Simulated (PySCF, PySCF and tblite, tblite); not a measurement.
# C₄H₁₁GaO: a scan of pyramidal angle, part 4 of 4

PySCF and tblite. Atoms count from 0. Earlier steps stand in the parts before.

## 18. Couplings, coordinate held at -8.9: B3LYP/pcseg-1+pcJ-1

Job settings and geometry (Å):

```
{"job": {"kind": "j", "xc": "B3LYP", "basis": {"default": "pcseg-1", "H": "pcJ-1"}, "nuclei": ["H"], "every": 2, "pop": false}, "charge": 0, "multiplicity": 1}
C      2.129368    -0.499696    -0.393880
O      0.806315    -0.207045    -0.001779
C     -0.205694    -0.733232    -0.853868
C     -1.540791    -0.521672    -0.150089
C     -1.663610     0.932042     0.332664
Ga     0.073284     1.236775     1.348905
H      2.299548    -1.581631    -0.395445
H      2.782198    -0.025131     0.338607
H      2.341921    -0.097023    -1.389471
H     -0.181465    -0.209846    -1.819091
H     -0.016806    -1.801414    -1.025028
H     -1.574117    -1.188686     0.717329
H     -2.349811    -0.802515    -0.831347
H     -1.753741     1.594467    -0.539591
H     -2.598973     1.034213     0.893223
H      1.069594     2.405584     1.042979
H      0.389597     0.505001     2.694622
```

Log:

```text
coarse grid: 60512 points
cycle   1  E = -2158.8497254941  dE = -9.946e-02  |g| = 5.480e-01  |ddm| = 3.485e+00
cycle   2  E = -2158.7770966800  dE =  7.263e-02  |g| = 8.008e-01  |ddm| = 1.252e+00
cycle   3  E = -2158.9168641133  dE = -1.398e-01  |g| = 9.141e-02  |ddm| = 7.701e-01
cycle   4  E = -2158.9183423850  dE = -1.478e-03  |g| = 3.567e-02  |ddm| = 1.087e-01
cycle   5  E = -2158.9186168065  dE = -2.744e-04  |g| = 9.765e-03  |ddm| = 3.959e-02
cycle   6  E = -2158.9186398231  dE = -2.302e-05  |g| = 2.335e-03  |ddm| = 1.148e-02
cycle   7  E = -2158.9186412079  dE = -1.385e-06  |g| = 4.034e-04  |ddm| = 2.718e-03
final grid: 128424 points
cycle   8  E = -2158.9186480762  dE = -5.849e-08  |g| = 4.562e-04  |ddm| = 1.939e-03
cycle   9  E = -2158.9186480519  dE =  2.432e-08  |g| = 5.621e-04  |ddm| = 8.064e-04
cycle  10  E = -2158.9186481253  dE = -7.343e-08  |g| = 5.294e-05  |ddm| = 4.532e-04
cycle  11  E = -2158.9186481258  dE = -5.261e-10  |g| = 1.220e-05  |ddm| = 4.750e-05
converged SCF energy = -2158.9186481258

Indirect spin-spin couplings (Hz)
  i      j    bonds     total        FC       PSO       DSO        SD
  6 H    7 H    2    -12.507   -12.180     1.980    -2.306         -
  6 H    8 H    2     -8.557    -8.198     1.962    -2.321         -
  6 H    9 H    4      0.461     0.591     0.678    -0.808         -
  6 H   10 H    4      0.609    -0.081    -1.087     1.777         -
  6 H   12 H    5     -0.281    -0.029     0.718    -0.971         -
  6 H   13 H    5     -0.485    -0.042     0.782    -1.225         -
  6 H   15 H    4     -0.682    -0.188     0.757    -1.251         -
  6 H   16 H    4     -0.208    -0.112     0.330    -0.426         -
  7 H    8 H    2    -12.621   -12.334     1.969    -2.256         -
  7 H    9 H    4     -0.891    -0.480     1.202    -1.613         -
  7 H   10 H    4     -0.568    -0.143     1.243    -1.667         -
  7 H   11 H    5     -0.419    -0.050     0.658    -1.026         -
  7 H   13 H    5     -0.623    -0.021     0.554    -1.156         -
  7 H   14 H    5     -0.683     0.218     0.700    -1.601         -
  7 H   15 H    4      0.885    -0.033    -0.557     1.475         -
  7 H   16 H    4      0.264    -0.005    -0.307     0.576         -
  8 H    9 H    4      0.788     0.184    -0.847     1.451         -
  8 H   10 H    4      0.792     0.732     0.294    -0.234         -
  8 H   11 H    5     -0.285     0.097     0.950    -1.332         -
  8 H   12 H    5     -0.363    -0.106     0.723    -0.980         -
  8 H   14 H    5     -0.606    -0.010     0.777    -1.372         -
  8 H   15 H    4      0.310    -0.032     0.065     0.277         -
  8 H   16 H    4     -0.954    -0.069     0.728    -1.613         -
  9 H   10 H    2     -7.449    -7.343     1.592    -1.698         -
  9 H   11 H    3     12.696    13.360     1.768    -2.433         -
  9 H   12 H    3      3.582     3.291     0.131     0.159         -
  9 H   13 H    4      0.558    -0.215    -0.739     1.512         -
  9 H   14 H    4     -0.732    -0.406     1.040    -1.366         -
  9 H   15 H    4     -0.625    -0.140     0.203    -0.688         -
  9 H   16 H    4     -1.142     0.373     0.817    -2.332         -
 10 H   11 H    3      6.796     6.388    -0.022     0.431         -
 10 H   12 H    3      0.988     0.912     0.380    -0.303         -
 10 H   13 H    4     -0.738    -0.386     1.094    -1.446         -
 10 H   14 H    4      0.391     0.813     1.193    -1.616         -
 10 H   15 H    4     -1.004     0.144     0.858    -2.006         -
 10 H   16 H    4     -0.624    -0.090     0.518    -1.052         -
 11 H   12 H    2    -13.240   -13.246     1.816    -1.810         -
 11 H   13 H    3     14.896    15.447     1.798    -2.348         -
 11 H   14 H    3      4.595     4.081     0.206     0.308         -
 11 H   15 H    4     -2.330     0.198     0.534    -3.062         -
 11 H   16 H    4      0.257    -0.093    -0.460     0.810         -
 12 H   13 H    3      5.451     5.095     0.229     0.126         -
 12 H   14 H    3      4.266     4.042     0.396    -0.173         -
 12 H   15 H    4      1.134     2.527     0.742    -2.135         -
 12 H   16 H    4     -1.097    -0.162     0.751    -1.685         -
 13 H   14 H    2    -14.489   -15.094     1.988    -1.382         -
 13 H   15 H    3     -0.355     0.366    -0.028    -0.692         -
 13 H   16 H    3      2.884     5.880     0.728    -3.725         -
 14 H   15 H    3     -1.085     1.202     0.553    -2.839         -
 14 H   16 H    3     -2.261    -1.142     0.212    -1.332         -
 15 H   16 H    2     30.671    34.653     0.266    -4.249         -
```

It took 32 s on 1 thread of Intel Xeon 6975P-C, shared host; peak memory 1 GiB.

In short: HOMO -6.87 eV, LUMO 0.24 eV; dipole 3.95 D.

## 19. The scan in numbers

Job settings and geometry (Å):

```
{"job": {"smiles": "C[O+]1CC[CH2][GaH2-]1", "charge": 0, "mult": 1, "motion": "pyramidal angle", "what": "onium", "atoms": [1], "drives": [{"terms": [["t", [5, 0, 2, 1], 0.3333333333333333], ["t", [0, 2, 5, 1], 0.3333333333333333], ["t", [2, 5, 0, 1], 0.3333333333333333]], "values": [-1.3, -1, -0.7, -0.35, 0, 0.35, 0.7, 1, 1.3], "scaled": true}], "study": "scan", "seed": 70, "jobs": [{"kind": "nmr", "xc": "PBE0", "basis": "pcSseg-1", "every": 1}, {"kind": "j", "xc": "B3LYP", "basis": {"default": "pcseg-1", "H": "pcJ-1"}, "nuclei": ["H"], "every": 2}], "xc": "PBE0", "basis": "pcSseg-1", "kind": "scan"}, "charge": 0, "multiplicity": 1}
C      2.127626    -0.501889    -0.389252
O      0.804366    -0.253216     0.033124
C     -0.205967    -0.741862    -0.843164
C     -1.544824    -0.526245    -0.148351
C     -1.663818     0.928085     0.333543
Ga     0.074587     1.235048     1.344461
H      2.322777    -1.579397    -0.423562
H      2.781809    -0.033024     0.345640
H      2.315504    -0.066356    -1.375959
H     -0.165744    -0.193604    -1.793842
H     -0.029816    -1.808159    -1.040612
H     -1.587857    -1.194857     0.717227
H     -2.350208    -0.802170    -0.835673
H     -1.752760     1.589923    -0.539431
H     -2.598559     1.035155     0.894106
H      1.072977     2.394980     1.010154
H      0.392908     0.529618     2.701680
```

Log:

```text
coordinate    xTB      DFT (kcal/mol)
    15.80    1.364    2.025
    12.10    1.016    1.739
     8.40    0.728    1.485
     4.10    0.455    1.190
    -0.20    0.253    0.908
    -4.60    0.114    0.641
    -8.90    0.028    0.356
   -12.60    0.000    0.145
   -16.30    0.028    0.000
```

Shieldings (ppm) of atoms that vary much, hydrogens weighed ten times:

| coordinate (°) | DFT energy (kcal/mol) | O1 | H9 | H8 | Ga5 | H6 |
| --- | --- | --- | --- | --- | --- | --- |
| 15.8 | 2.02 | 327.8 | 27.85 | 28.07 | 1392 | 28.39 |
| 12.1 | 1.74 | 327.1 | 27.91 | 28.10 | 1393 | 28.36 |
| 8.4 | 1.49 | 326.4 | 27.97 | 28.13 | 1394 | 28.32 |
| 4.1 | 1.19 | 325.7 | 28.04 | 28.17 | 1394 | 28.29 |
| -0.2 | 0.91 | 324.9 | 28.12 | 28.21 | 1394 | 28.25 |
| -4.6 | 0.64 | 323.5 | 28.20 | 28.24 | 1395 | 28.20 |
| -8.9 | 0.36 | 322.2 | 28.29 | 28.29 | 1395 | 28.18 |
| -12.6 | 0.14 | 321.0 | 28.36 | 28.34 | 1393 | 28.14 |
| -16.3 | 0.00 | 319.8 | 28.44 | 28.39 | 1392 | 28.10 |

Couplings (Hz) that vary most:

| coordinate (°) | H10–H11 | H9–H12 | H13–H15 | H9–H10 | H14–H15 | H12–H13 |
| --- | --- | --- | --- | --- | --- | --- |
| 15.8 | 8.6 | 4.8 | -1.3 | -8.6 | -1.9 | 4.5 |
| 8.4 | 8.2 | 4.5 | -1.0 | -8.0 | -1.7 | 4.8 |
| -0.2 | 7.5 | 4.0 | -0.7 | -7.6 | -1.4 | 5.1 |
| -8.9 | 6.8 | 3.6 | -0.4 | -7.4 | -1.1 | 5.5 |
| -16.3 | 6.0 | 3.1 | 0.0 | -7.4 | -0.7 | 5.7 |

## 20. What came out

What follows sums up all 4 parts.

| quantity | value |
| --- | --- |
| energy range along the scan | DFT 2.02, xTB 1.36 kcal/mol |
| range of σ(O1) | 319.8 to 327.8 ppm |

What this shows: The coupling H10–H11 swings from 6.0 to 8.6 Hz along the coordinate. The DFT energy changes by 2.02 kcal/mol over the points computed, against kT of 0.59 kcal/mol at 298 K.
